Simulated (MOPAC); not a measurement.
# GeSiH3OF3 (SMILES F[Si](F)(F)[O][GeH3]) in MOPAC

Aim: the charge distribution of GeSiH3OF3.

The results are computed with MOPAC 23.2.5.

6 further runs of the same task are left out: 1 that didn't finish, 5 set aside as unsound or not needed.

## Step 1: The structure to begin with

GeSiH3OF3: 9 atoms, total charge 0, spin state singlet. As SMILES, `F[Si](F)(F)[O][GeH3]`. Geometry: a rough force-field guess.

Bond lengths: F1–Si2 1.748 Å, Si2–F3 1.706 Å, Si2–F4 1.632 Å, Si2–O5 1.704 Å, O5–Ge6 1.802 Å, Ge6–H7 1.546 Å, Ge6–H8 1.549 Å, Ge6–H9 1.586 Å. Some angles: F1–Si2–F3 110.5°, F1–Si2–F4 106.1°, F1–Si2–O5 108.8°, F3–Si2–F4 109.8°, F3–Si2–O5 110.1°, F4–Si2–O5 111.5°, Si2–O5–Ge6 106.8°, O5–Ge6–H7 108.5°, O5–Ge6–H8 108.8°, O5–Ge6–H9 109.2°.

## Step 2: The run

Input file job.mop:

```
MULLIK SINGLET DENSITY ITRY=85 1SCF BONDS MNDOD AUX(PRECISION=9) THREADS=1
F3GeH3OSi
F[Si](F)(F)[O][GeH3]
F      2.698600 1    -1.194600 1    -0.709900 1
Si     1.037600 1    -0.651800 1    -0.660400 1
F      0.703600 1     0.370300 1    -1.984900 1
F      0.118100 1    -1.997000 1    -0.753500 1
O      0.775600 1     0.182300 1     0.802500 1
Ge    -0.950100 1     0.699700 1     0.803900 1
H     -1.839900 1    -0.562400 1     0.731800 1
H     -1.190600 1     1.640700 1    -0.403200 1
H     -1.264400 1     1.466500 1     2.156700 1
```

The run is started by

```sh
$ mopac job.mop
```

job.out:

```text
MOPAC v23.2.5
MNDOD CALCULATION RESULTS

 *  MNDOD      - The MNDOD Hamiltonian to be used
 *  SINGLET    - SPIN STATE DEFINED AS A SINGLET
 *  1SCF       - DO 1 SCF AND THEN STOP
 *  THREADS=1  - MULTI-THREADING NOT USED
 *  ITRY=      - DO A MAXIMUM OF    85 ITERATIONS FOR SCF
 *  AUX        - OUTPUT AUXILIARY INFORMATION
 *  DENSITY    - FINAL DENSITY MATRIX TO BE PRINTED
 *  BONDS      - FINAL BOND-ORDER MATRIX TO BE PRINTED
 *  MULLIK     - THE MULLIKEN ANALYSIS TO BE PERFORMED
MULLIK SINGLET DENSITY ITRY=85 1SCF BONDS MNDOD AUX(PRECISION=9) THREADS=1
 F3GeH3OSi
 F[Si](F)(F)[O][GeH3]
   ATOM   CHEMICAL          X               Y               Z
  NUMBER   SYMBOL      (ANGSTROMS)     (ANGSTROMS)     (ANGSTROMS)

     1       F          2.69860000  *  -1.19460000  *  -0.70990000  *
     2      Si          1.03760000  *  -0.65180000  *  -0.66040000  *
     3       F          0.70360000  *   0.37030000  *  -1.98490000  *
     4       F          0.11810000  *  -1.99700000  *  -0.75350000  *
     5       O          0.77560000  *   0.18230000  *   0.80250000  *
     6      Ge         -0.95010000  *   0.69970000  *   0.80390000  *
     7       H         -1.83990000  *  -0.56240000  *   0.73180000  *
     8       H         -1.19060000  *   1.64070000  *  -0.40320000  *
     9       H         -1.26440000  *   1.46650000  *   2.15670000  *

          CARTESIAN COORDINATES

    NO.       ATOM           X           Y           Z

     1         F          2.6986     -1.1946     -0.7099
     2        Si          1.0376     -0.6518     -0.6604
     3         F          0.7036      0.3703     -1.9849
     4         F          0.1181     -1.9970     -0.7535
     5         O          0.7756      0.1823      0.8025
     6        Ge         -0.9501      0.6997      0.8039
     7         H         -1.8399     -0.5624      0.7318
     8         H         -1.1906      1.6407     -0.4032
     9         H         -1.2644      1.4665      2.1567

 DATA ARE NOT AVAILABLE FOR ELEMENT NO. 32

          SOME ELEMENTS HAVE BEEN SPECIFIED FOR WHICH
          NO PARAMETERS ARE AVAILABLE.  CALCULATION STOPPED.

          Parameters for some elements are missing

           Empirical Formula: H3 O F3 Si Ge  =     9 atoms

 *                                                                            *
 *     Error and normal termination messages reported in this calculation     *
 *                                                                            *
 * Parameters for some elements are missing                                   *
 * JOB ENDED NORMALLY                                                         *
 *                                                                            *

 TOTAL JOB TIME:             0.00 SECONDS

 == MOPAC DONE ==
```

Wall time 0.02 s (1 thread of Arm Neoverse N1, shared host).

## Step 3: Diagnosis

The input was rejected.

What is wrong: no parameters.
